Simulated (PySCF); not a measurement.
# CH8B2OSi: NMR shifts at several levels of theory

How much do the NMR shifts of CH8B2OSi (`BOBC[SiH3]`) depend on the level of theory, and what does each level cost?

Computed with PySCF 2.14.0, with density-fitted response routines of our own, on a single molecule in the gas phase. Atoms are numbered from 0 throughout.

### 1 The starting structure

13 atoms, charge 0, multiplicity 1; geometry from: GFN2-xTB. The atoms were then displaced at random by about 0.01 Å, so the start is not that level's minimum.

Bonds of the start (Å): B0–O1 1.30, O1–B2 1.31, B2–C3 1.54, C3–Si4 1.92, B0–H5 1.16, B0–H6 1.20, B2–H7 1.18, C3–H8 1.06, C3–H9 1.10, Si4–H10 1.47, Si4–H11 1.45, Si4–H12 1.47.

### 2 Optimising the geometry at PBE0-D3(BJ)/def2-SVP

The job: settings as JSON, then the geometry in Å.

```
{"job": {"xc": "PBE0", "basis": "def2-SVP", "d3": "d3bj", "grid": 1, "shake": 0.01, "kind": "geom"}, "charge": 0, "multiplicity": 1}
B      2.506450     0.798640     0.505590
O      1.513140    -0.042030     0.484940
B      0.502010    -0.878120     0.422340
C     -0.521350    -0.775960    -0.726970
Si    -2.002760     0.337160    -0.207240
H      3.504370     0.568980    -0.033140
H      2.348900     1.855930     1.054960
H      0.433900    -1.681980     1.280140
H     -0.128610    -0.353700    -1.615530
H     -0.963310    -1.758950    -0.966780
H     -1.535200     1.705860     0.059130
H     -2.983450     0.371610    -1.273850
H     -2.668270    -0.164310     1.006080
```

Started as:

```console
$ OMP_NUM_THREADS=1 python probes_run.py task.json out
```

The driver reads the jobs from task.json and runs them one after another.

What it wrote:

```text
step   0  E = -456.86004013  max force = 0.028142
step   1  E = -456.86685700  max force = 0.006153
step   2  E = -456.86700403  max force = 0.001645
step   3  E = -456.86697469  max force = 0.002259
step   4  E = -456.86703710  max force = 0.000429
step   5  E = -456.86704149  max force = 0.000211
optimisation converged
```

Run time: 38 s. Hardware: 1 thread of Arm Neoverse N1, shared host; peak memory 0.47 GiB.

Relaxation path:

```tsv
step	energy from step 0 (eV)	largest force component (eV/Å)
0	0.0000	1.4471
1	-0.1855	0.3164
2	-0.1895	0.0846
3	-0.1887	0.1162
4	-0.1904	0.0221
5	-0.1905	0.0109
```

Close pairs (by a distance rule), those that changed most:

```tsv
bond	before (Å)	after (Å)	change (Å)
B0–H5	1.157	1.211	+0.054
Si4–H11	1.449	1.495	+0.046
C3–H8	1.059	1.103	+0.043
B2–H7	1.178	1.213	+0.035
C3–Si4	1.925	1.891	-0.033
B0–O1	1.301	1.332	+0.030
O1–B2	1.314	1.343	+0.030
Si4–H10	1.471	1.495	+0.024
```

The end geometry stands in the next job.

```tsv
at the end point	value
point group (found at 0.08 Å tolerance)	C1
rotational constants (GHz, main isotopes)	9.399, 1.730, 1.592
dipole moment (D)	0.89
```

### 3 NMR shieldings: PBE0/6-31G*

The job: settings as JSON, then the geometry in Å.

```
{"job": {"kind": "nmr", "xc": "PBE0", "basis": "6-31G*", "pop": true}, "charge": 0, "multiplicity": 1}
B      2.474595     1.137933     0.647321
O      1.465434     0.269966     0.613450
B      0.434017    -0.589122     0.560309
C     -0.631521    -0.486410    -0.572721
Si    -2.092533     0.580608    -0.021772
H      3.508777     0.849385     0.087092
H      2.322332     2.185865     1.234707
H      0.355804    -1.407570     1.451720
H     -0.225328    -0.026644    -1.488928
H     -1.049296    -1.476848    -0.816303
H     -1.635933     1.972560     0.276420
H     -3.124901     0.638514    -1.101478
H     -2.724161     0.016134     1.209754
```

With the program's defaults for keys left out, this is: GIAO PBE0/6-31G* NMR shielding, non-relativistic, gas phase.

What it wrote:

```text
coarse grid: 10928 points
cycle   1  E = -457.0153757592  dE =  2.011e-01  |g| = 6.048e-01  |ddm| = 2.987e+00
cycle   2  E = -456.8895646416  dE =  1.258e-01  |g| = 9.995e-01  |ddm| = 1.099e+00
cycle   3  E = -457.0895851443  dE = -2.000e-01  |g| = 1.001e-01  |ddm| = 7.323e-01
cycle   4  E = -457.0914820993  dE = -1.897e-03  |g| = 3.790e-02  |ddm| = 9.863e-02
cycle   5  E = -457.0918532192  dE = -3.711e-04  |g| = 5.223e-03  |ddm| = 3.732e-02
cycle   6  E = -457.0918616114  dE = -8.392e-06  |g| = 1.230e-03  |ddm| = 6.685e-03
final grid: 99736 points
cycle   7  E = -457.0478823527  dE = -1.290e-05  |g| = 7.193e-03  |ddm| = 1.516e-02
cycle   8  E = -457.0478702493  dE =  1.210e-05  |g| = 1.068e-02  |ddm| = 1.298e-02
cycle   9  E = -457.0478944304  dE = -2.418e-05  |g| = 1.029e-03  |ddm| = 7.592e-03
cycle  10  E = -457.0478946872  dE = -2.568e-07  |g| = 1.928e-04  |ddm| = 1.034e-03
cycle  11  E = -457.0478946954  dE = -8.149e-09  |g| = 4.147e-05  |ddm| = 1.736e-04
cycle  12  E = -457.0478946958  dE = -4.754e-10  |g| = 9.092e-06  |ddm| = 5.118e-05
converged SCF energy = -457.0478946958

GIAO shielding tensors (ppm)
atom      isotropic    diamagn.    paramagn.     s11        s22        s33       span
  0 B       72.149     198.668    -126.519     31.883     71.039    113.525     81.642
  1 O       40.042     384.745    -344.703    -87.336     71.221    136.242    223.578
  2 B       70.832     198.693    -127.861     21.698     80.239    110.561     88.863
  3 C      187.920     251.877     -63.957    174.372    183.747    205.642     31.271
  4 Si     461.917     881.630    -419.713    439.626    454.571    491.555     51.929
  5 H       26.254      29.456      -3.201     25.699     26.028     27.035      1.336
  6 H       26.243      30.198      -3.954     25.542     26.109     27.078      1.536
  7 H       26.099      29.780      -3.681     24.096     24.896     29.306      5.210
  8 H       31.601      31.477       0.123     28.095     29.261     37.447      9.351
  9 H       31.290      30.067       1.224     27.726     28.718     37.427      9.701
 10 H       27.837      29.965      -2.128     24.404     26.525     32.581      8.177
 11 H       27.709      28.695      -0.986     24.831     25.613     32.683      7.852
 12 H       27.694      29.149      -1.455     24.774     25.880     32.429      7.655
```

Wall time 11 s (1 thread of Arm Neoverse N1, shared host); peak memory 0.5 GiB.

Shifts follow as δ = σ(reference) − σ, with reference shieldings (ppm) from runs at the same level and on the same kind of geometry: 1H TMS 31.96, 13C TMS 194.1, 29Si TMS 418.1, 17O H2O 324.2, 11B BF3·OEt2 112.3. The references are single molecules in the gas phase, so shifts against H2O, NH3, PH3, H3PO4 or CFCl3 are not on the usual liquid scales and can be off by tens of ppm. Atoms listed in one row are averaged.

```tsv
atoms	environment	σ (ppm)	δ (ppm)
C3	sp3 CH2 bonded to B and Si	187.9	6.2
H7	hydrogen on a boron bonded to C, O	26.10	5.86
H5, H6	hydrogen on a boron bonded to O	26.25	5.71
H10, H11, H12	hydrogen on a silicon bonded to C	27.75	4.22
H8, H9	hydrogen on an sp3 CH2 bonded to B and Si	31.45	0.52
B2	boron bonded to C, O, H	70.8	41.4
B0	boron bonded to O, 2 H	72.1	40.1
O1	oxygen bonded to 2 B	40.0	284.1
Si4	silicon bonded to C, 3 H	461.9	-43.8
```

The run also stored atomic charges by several schemes (e):

```tsv
atoms	Mulliken	IAO	Hirshfeld	ESP fit
B0	0.15	0.17	0.17	0.30
O1	-0.23	-0.33	-0.14	-0.16
B2	0.33	0.29	0.19	0.24
C3	-0.74	-0.69	-0.21	-0.37
Si4	0.35	0.59	0.29	0.35
```

Mayer bond orders: B0–O1 1.29, O1–B2 1.20, B2–C3 0.99, C3–Si4 0.93.

### 4 Nuclear shieldings: PBE0/6-311+G(2d,p)

Same as in step 3 but for these lines:

```diff
@@ -1,2 +1,2 @@
-{"job": {"kind": "nmr", "xc": "PBE0", "basis": "6-31G*", "pop": true}, "charge": 0, "multiplicity": 1}
+{"job": {"kind": "nmr", "xc": "PBE0", "basis": "6-311+G(2d,p)", "pop": true}, "charge": 0, "multiplicity": 1}
 B      2.474595     1.137933     0.647321
```

Method: GIAO PBE0/6-311+G(2d,p) NMR shielding, non-relativistic, gas phase.

What it wrote:

```text
coarse grid: 10928 points
cycle   1  E = -457.0447391228  dE =  2.011e-01  |g| = 6.507e-01  |ddm| = 3.916e+00
cycle   2  E = -456.8986202487  dE =  1.461e-01  |g| = 1.087e+00  |ddm| = 9.180e-01
cycle   3  E = -457.1228227020  dE = -2.242e-01  |g| = 1.147e-01  |ddm| = 6.443e-01
cycle   4  E = -457.1250262714  dE = -2.204e-03  |g| = 4.609e-02  |ddm| = 9.873e-02
cycle   5  E = -457.1255382563  dE = -5.120e-04  |g| = 7.318e-03  |ddm| = 4.058e-02
cycle   6  E = -457.1255521132  dE = -1.386e-05  |g| = 1.714e-03  |ddm| = 7.461e-03
cycle   7  E = -457.1255528568  dE = -7.436e-07  |g| = 3.424e-04  |ddm| = 1.573e-03
final grid: 99736 points
cycle   8  E = -457.1275672739  dE = -3.666e-05  |g| = 7.714e-03  |ddm| = 5.780e-02
cycle   9  E = -457.1275533008  dE =  1.397e-05  |g| = 1.163e-02  |ddm| = 1.084e-02
cycle  10  E = -457.1275787459  dE = -2.545e-05  |g| = 1.146e-03  |ddm| = 6.410e-03
cycle  11  E = -457.1275790182  dE = -2.724e-07  |g| = 2.936e-04  |ddm| = 9.677e-04
cycle  12  E = -457.1275790375  dE = -1.924e-08  |g| = 7.087e-05  |ddm| = 2.544e-04
cycle  13  E = -457.1275790389  dE = -1.433e-09  |g| = 1.303e-05  |ddm| = 6.589e-05
cycle  14  E = -457.1275790390  dE = -3.968e-11  |g| = 2.899e-06  |ddm| = 1.382e-05
converged SCF energy = -457.1275790390

GIAO shielding tensors (ppm)
atom      isotropic    diamagn.    paramagn.     s11        s22        s33       span
  0 B       61.737     187.262    -125.525     17.353     59.078    108.779     91.426
  1 O        7.555     399.015    -391.461   -127.673     38.231    112.106    239.779
  2 B       59.595     188.685    -129.089      5.280     69.365    104.141     98.861
  3 C      178.033     244.991     -66.958    161.476    173.226    199.396     37.920
  4 Si     419.146     878.951    -459.805    392.454    408.147    456.839     64.385
  5 H       25.900      28.735      -2.835     25.351     25.750     26.599      1.249
  6 H       25.904      28.449      -2.545     25.238     25.643     26.831      1.593
  7 H       25.836      29.050      -3.214     24.066     24.620     28.820      4.754
  8 H       30.924      30.418       0.507     27.680     28.736     36.357      8.676
  9 H       30.599      29.880       0.719     27.358     28.163     36.275      8.917
 10 H       27.417      28.839      -1.422     24.150     26.022     32.081      7.931
 11 H       27.215      28.382      -1.167     24.403     25.073     32.171      7.768
 12 H       27.240      28.472      -1.232     24.459     25.383     31.878      7.420
```

It took 29 s on 1 thread of Arm Neoverse N1, shared host; peak memory 0.91 GiB.

This run: δ C3 8.4, B2 42.8, B0 40.7, O1 319.0, H7 5.67, H5 5.61 ppm (means over like atoms).

### 5 NMR shieldings: PBE0/def2-SVP

Same as in step 4 but for these lines:

```diff
@@ -1,2 +1,2 @@
-{"job": {"kind": "nmr", "xc": "PBE0", "basis": "6-311+G(2d,p)", "pop": true}, "charge": 0, "multiplicity": 1}
+{"job": {"kind": "nmr", "xc": "PBE0", "basis": "def2-SVP", "pop": true}, "charge": 0, "multiplicity": 1}
 B      2.474595     1.137933     0.647321
```

With the program's defaults for keys left out, this is: GIAO PBE0/def2-SVP NMR shielding, non-relativistic, gas phase.

What it wrote:

```text
coarse grid: 10928 points
cycle   1  E = -456.7198623213  dE =  1.740e-01  |g| = 5.873e-01  |ddm| = 3.420e+00
cycle   2  E = -456.5985783837  dE =  1.213e-01  |g| = 9.801e-01  |ddm| = 1.173e+00
cycle   3  E = -456.7896089456  dE = -1.910e-01  |g| = 9.544e-02  |ddm| = 7.583e-01
cycle   4  E = -456.7913030218  dE = -1.694e-03  |g| = 3.787e-02  |ddm| = 1.008e-01
cycle   5  E = -456.7916751844  dE = -3.722e-04  |g| = 5.266e-03  |ddm| = 3.881e-02
cycle   6  E = -456.7916839743  dE = -8.790e-06  |g| = 1.259e-03  |ddm| = 7.733e-03
final grid: 99736 points
cycle   7  E = -456.8589945265  dE = -1.945e-05  |g| = 7.584e-03  |ddm| = 2.024e-02
cycle   8  E = -456.8589792946  dE =  1.523e-05  |g| = 1.166e-02  |ddm| = 1.417e-02
cycle   9  E = -456.8590073906  dE = -2.810e-05  |g| = 9.995e-04  |ddm| = 8.405e-03
cycle  10  E = -456.8590076411  dE = -2.504e-07  |g| = 1.914e-04  |ddm| = 1.140e-03
cycle  11  E = -456.8590076493  dE = -8.194e-09  |g| = 4.507e-05  |ddm| = 2.003e-04
cycle  12  E = -456.8590076498  dE = -5.861e-10  |g| = 1.038e-05  |ddm| = 6.101e-05
converged SCF energy = -456.8590076498

GIAO shielding tensors (ppm)
atom      isotropic    diamagn.    paramagn.     s11        s22        s33       span
  0 B       68.179     199.591    -131.413     26.726     64.512    113.297     86.572
  1 O       32.913     378.810    -345.897   -106.387     67.846    137.281    243.667
  2 B       66.315     201.689    -135.374     14.745     74.830    109.371     94.626
  3 C      187.443     248.990     -61.547    172.854    183.064    206.411     33.557
  4 Si     481.939     879.911    -397.973    455.588    470.897    519.330     63.742
  5 H       25.824      29.466      -3.642     25.254     25.683     26.535      1.282
  6 H       25.825      30.361      -4.536     25.126     25.739     26.610      1.485
  7 H       25.834      30.188      -4.354     23.912     24.561     29.028      5.116
  8 H       30.903      31.838      -0.935     27.350     28.574     36.783      9.433
  9 H       30.533      30.194       0.339     27.024     27.918     36.657      9.632
 10 H       27.465      29.797      -2.332     24.113     26.063     32.220      8.108
 11 H       27.253      28.332      -1.079     24.286     25.107     32.367      8.080
 12 H       27.302      28.985      -1.683     24.464     25.421     32.021      7.557
```

It took 13 s on 1 thread of Arm Neoverse N1, shared host; peak memory 0.59 GiB.

Key values: δ C3 6.3, B2 44.4, B0 42.5, O1 310.1, H5 5.52, H7 5.51 ppm (means over like atoms).

### 6 Shielding tensors: PBE0/def2-TZVP

Same as in step 5 but for these lines:

```diff
@@ -1,2 +1,2 @@
-{"job": {"kind": "nmr", "xc": "PBE0", "basis": "def2-SVP", "pop": true}, "charge": 0, "multiplicity": 1}
+{"job": {"kind": "nmr", "xc": "PBE0", "basis": "def2-TZVP", "pop": true}, "charge": 0, "multiplicity": 1}
 B      2.474595     1.137933     0.647321
```

With the program's defaults for keys left out, this is: GIAO PBE0/def2-TZVP NMR shielding, non-relativistic, gas phase.

What it wrote:

```text
coarse grid: 10928 points
cycle   1  E = -457.0653930573  dE =  2.003e-01  |g| = 6.547e-01  |ddm| = 2.691e+00
cycle   2  E = -456.9186826972  dE =  1.467e-01  |g| = 1.093e+00  |ddm| = 9.051e-01
cycle   3  E = -457.1443852759  dE = -2.257e-01  |g| = 1.135e-01  |ddm| = 5.813e-01
cycle   4  E = -457.1465462235  dE = -2.161e-03  |g| = 4.654e-02  |ddm| = 8.219e-02
cycle   5  E = -457.1470682324  dE = -5.220e-04  |g| = 7.114e-03  |ddm| = 3.357e-02
cycle   6  E = -457.1470819045  dE = -1.367e-05  |g| = 1.715e-03  |ddm| = 6.812e-03
cycle   7  E = -457.1470826474  dE = -7.429e-07  |g| = 3.422e-04  |ddm| = 1.546e-03
final grid: 99736 points
cycle   8  E = -457.1424737334  dE = -5.535e-05  |g| = 7.337e-03  |ddm| = 1.223e-01
cycle   9  E = -457.1424616124  dE =  1.212e-05  |g| = 1.095e-02  |ddm| = 1.042e-02
cycle  10  E = -457.1424845005  dE = -2.289e-05  |g| = 1.109e-03  |ddm| = 5.295e-03
cycle  11  E = -457.1424847510  dE = -2.504e-07  |g| = 3.005e-04  |ddm| = 9.163e-04
cycle  12  E = -457.1424847698  dE = -1.882e-08  |g| = 7.561e-05  |ddm| = 2.213e-04
cycle  13  E = -457.1424847714  dE = -1.617e-09  |g| = 1.323e-05  |ddm| = 7.160e-05
cycle  14  E = -457.1424847714  dE = -4.013e-11  |g| = 2.941e-06  |ddm| = 1.360e-05
converged SCF energy = -457.1424847714

GIAO shielding tensors (ppm)
atom      isotropic    diamagn.    paramagn.     s11        s22        s33       span
  0 B       61.223     202.506    -141.283     16.228     58.996    108.445     92.217
  1 O        5.780     378.672    -372.892   -130.738     36.508    111.569    242.307
  2 B       59.236     200.226    -140.990      4.357     69.258    104.093     99.736
  3 C      178.500     244.504     -66.004    162.407    173.495    199.599     37.192
  4 Si     406.793     878.478    -471.685    379.322    394.920    446.137     66.815
  5 H       25.860      29.745      -3.885     25.277     25.750     26.554      1.277
  6 H       25.866      30.498      -4.632     25.186     25.593     26.819      1.634
  7 H       25.797      30.103      -4.306     24.029     24.598     28.765      4.736
  8 H       30.944      30.499       0.444     27.776     28.754     36.300      8.524
  9 H       30.603      29.481       1.122     27.452     28.179     36.178      8.726
 10 H       27.382      29.547      -2.164     24.177     25.958     32.011      7.833
 11 H       27.158      28.389      -1.231     24.407     24.989     32.078      7.671
 12 H       27.192      28.894      -1.702     24.467     25.308     31.801      7.335
```

It took 34 s on 1 thread of Arm Neoverse N1, shared host; peak memory 0.95 GiB.

In short: δ C3 8.2, B2 43.4, B0 41.4, O1 326.8, H7 5.68, H5 5.62 ppm (means over like atoms).

### 7 NMR shieldings: PBE0/cc-pVDZ

Same as in step 6 but for these lines:

```diff
@@ -1,2 +1,2 @@
-{"job": {"kind": "nmr", "xc": "PBE0", "basis": "def2-TZVP", "pop": true}, "charge": 0, "multiplicity": 1}
+{"job": {"kind": "nmr", "xc": "PBE0", "basis": "cc-pVDZ", "pop": true}, "charge": 0, "multiplicity": 1}
 B      2.474595     1.137933     0.647321
```

Method: GIAO PBE0/cc-pVDZ NMR shielding, non-relativistic, gas phase.

What it wrote:

```text
coarse grid: 10928 points
cycle   1  E = -456.9856376317  dE =  2.451e-01  |g| = 5.929e-01  |ddm| = 6.560e+00
cycle   2  E = -456.8589190952  dE =  1.267e-01  |g| = 9.974e-01  |ddm| = 2.010e+00
cycle   3  E = -457.0564314801  dE = -1.975e-01  |g| = 9.868e-02  |ddm| = 1.155e+00
cycle   4  E = -457.0582617255  dE = -1.830e-03  |g| = 3.816e-02  |ddm| = 1.906e-01
cycle   5  E = -457.0586394907  dE = -3.778e-04  |g| = 5.537e-03  |ddm| = 6.980e-02
cycle   6  E = -457.0586494224  dE = -9.932e-06  |g| = 1.316e-03  |ddm| = 1.503e-02
final grid: 99736 points
cycle   7  E = -457.0715059779  dE = -1.650e-05  |g| = 7.168e-03  |ddm| = 4.526e-02
cycle   8  E = -457.0714938808  dE =  1.210e-05  |g| = 1.061e-02  |ddm| = 2.565e-02
cycle   9  E = -457.0715181453  dE = -2.426e-05  |g| = 1.084e-03  |ddm| = 1.430e-02
cycle  10  E = -457.0715184235  dE = -2.782e-07  |g| = 2.173e-04  |ddm| = 1.957e-03
cycle  11  E = -457.0715184345  dE = -1.093e-08  |g| = 3.841e-05  |ddm| = 4.332e-04
cycle  12  E = -457.0715184349  dE = -4.267e-10  |g| = 1.017e-05  |ddm| = 9.048e-05
converged SCF energy = -457.0715184349

GIAO shielding tensors (ppm)
atom      isotropic    diamagn.    paramagn.     s11        s22        s33       span
  0 B       71.539     201.332    -129.792     30.413     68.146    116.059     85.645
  1 O       28.036     369.158    -341.122   -110.652     61.961    132.800    243.453
  2 B       69.423     204.178    -134.756     17.410     78.843    112.015     94.605
  3 C      189.051     244.878     -55.827    174.631    183.890    208.634     34.003
  4 Si     485.182     881.940    -396.758    461.750    477.102    516.694     54.944
  5 H       25.640      29.810      -4.170     25.010     25.574     26.337      1.327
  6 H       25.652      30.612      -4.961     24.886     25.643     26.425      1.539
  7 H       25.619      30.326      -4.707     23.691     24.290     28.877      5.186
  8 H       30.705      30.738      -0.033     27.301     28.398     36.415      9.114
  9 H       30.395      29.154       1.241     27.026     27.852     36.308      9.281
 10 H       27.469      29.891      -2.422     24.035     25.950     32.422      8.387
 11 H       27.253      28.427      -1.174     24.259     24.980     32.519      8.259
 12 H       27.316      29.089      -1.773     24.391     25.331     32.226      7.835
```

It took 14 s on 1 thread of Arm Neoverse N1, shared host; peak memory 0.63 GiB.

Key values: δ C3 7.7, B2 44.4, B0 42.3, O1 315.3, H7 5.67, H5 5.64 ppm (means over like atoms).

### 8 Shielding tensors: PBE0/cc-pVTZ

Same as in step 7 but for these lines:

```diff
@@ -1,2 +1,2 @@
-{"job": {"kind": "nmr", "xc": "PBE0", "basis": "cc-pVDZ", "pop": true}, "charge": 0, "multiplicity": 1}
+{"job": {"kind": "nmr", "xc": "PBE0", "basis": "cc-pVTZ", "pop": true}, "charge": 0, "multiplicity": 1}
 B      2.474595     1.137933     0.647321
```

Method: GIAO PBE0/cc-pVTZ NMR shielding, non-relativistic, gas phase.

What it wrote:

```text
coarse grid: 10928 points
cycle   1  E = -457.0575153025  dE =  2.041e-01  |g| = 6.525e-01  |ddm| = 6.888e+00
cycle   2  E = -456.9134926449  dE =  1.440e-01  |g| = 1.088e+00  |ddm| = 1.992e+00
cycle   3  E = -457.1358969310  dE = -2.224e-01  |g| = 1.128e-01  |ddm| = 1.182e+00
cycle   4  E = -457.1380408502  dE = -2.144e-03  |g| = 4.605e-02  |ddm| = 2.018e-01
cycle   5  E = -457.1385504624  dE = -5.096e-04  |g| = 6.932e-03  |ddm| = 7.808e-02
cycle   6  E = -457.1385638020  dE = -1.334e-05  |g| = 1.797e-03  |ddm| = 1.507e-02
cycle   7  E = -457.1385646153  dE = -8.134e-07  |g| = 3.332e-04  |ddm| = 3.571e-03
final grid: 99736 points
cycle   8  E = -457.1406375959  dE = -6.263e-05  |g| = 7.695e-03  |ddm| = 8.353e-02
cycle   9  E = -457.1406236117  dE =  1.398e-05  |g| = 1.170e-02  |ddm| = 2.434e-02
cycle  10  E = -457.1406493871  dE = -2.578e-05  |g| = 1.096e-03  |ddm| = 1.372e-02
cycle  11  E = -457.1406496374  dE = -2.503e-07  |g| = 2.839e-04  |ddm| = 1.913e-03
cycle  12  E = -457.1406496540  dE = -1.657e-08  |g| = 7.725e-05  |ddm| = 5.131e-04
cycle  13  E = -457.1406496557  dE = -1.698e-09  |g| = 1.277e-05  |ddm| = 1.652e-04
cycle  14  E = -457.1406496557  dE = -4.025e-11  |g| = 2.710e-06  |ddm| = 2.396e-05
converged SCF energy = -457.1406496557

GIAO shielding tensors (ppm)
atom      isotropic    diamagn.    paramagn.     s11        s22        s33       span
  0 B       61.830     199.427    -137.597     17.330     59.253    108.908     91.577
  1 O       10.228     377.298    -367.070   -125.008     40.834    114.859    239.867
  2 B       60.132     199.457    -139.326      5.795     69.769    104.831     99.036
  3 C      179.503     242.950     -63.446    163.652    173.878    200.980     37.328
  4 Si     429.083     885.938    -456.855    402.356    417.376    467.518     65.162
  5 H       25.799      29.631      -3.832     25.174     25.702     26.521      1.347
  6 H       25.808      30.300      -4.492     25.091     25.538     26.794      1.703
  7 H       25.743      29.923      -4.179     23.970     24.499     28.762      4.792
  8 H       30.726      30.372       0.355     27.424     28.454     36.300      8.877
  9 H       30.378      29.318       1.060     27.065     27.886     36.184      9.119
 10 H       27.418      29.726      -2.309     24.126     25.980     32.147      8.021
 11 H       27.202      28.176      -0.975     24.369     25.008     32.227      7.858
 12 H       27.231      28.886      -1.655     24.420     25.329     31.945      7.524
```

Run time: 49 s. Hardware: 1 thread of Arm Neoverse N1, shared host; peak memory 0.91 GiB.

Key values: δ C3 7.8, B2 42.6, B0 40.9, O1 324.6, H7 5.55, H5 5.49 ppm (means over like atoms).

(Part 1 of 2 ends here.)
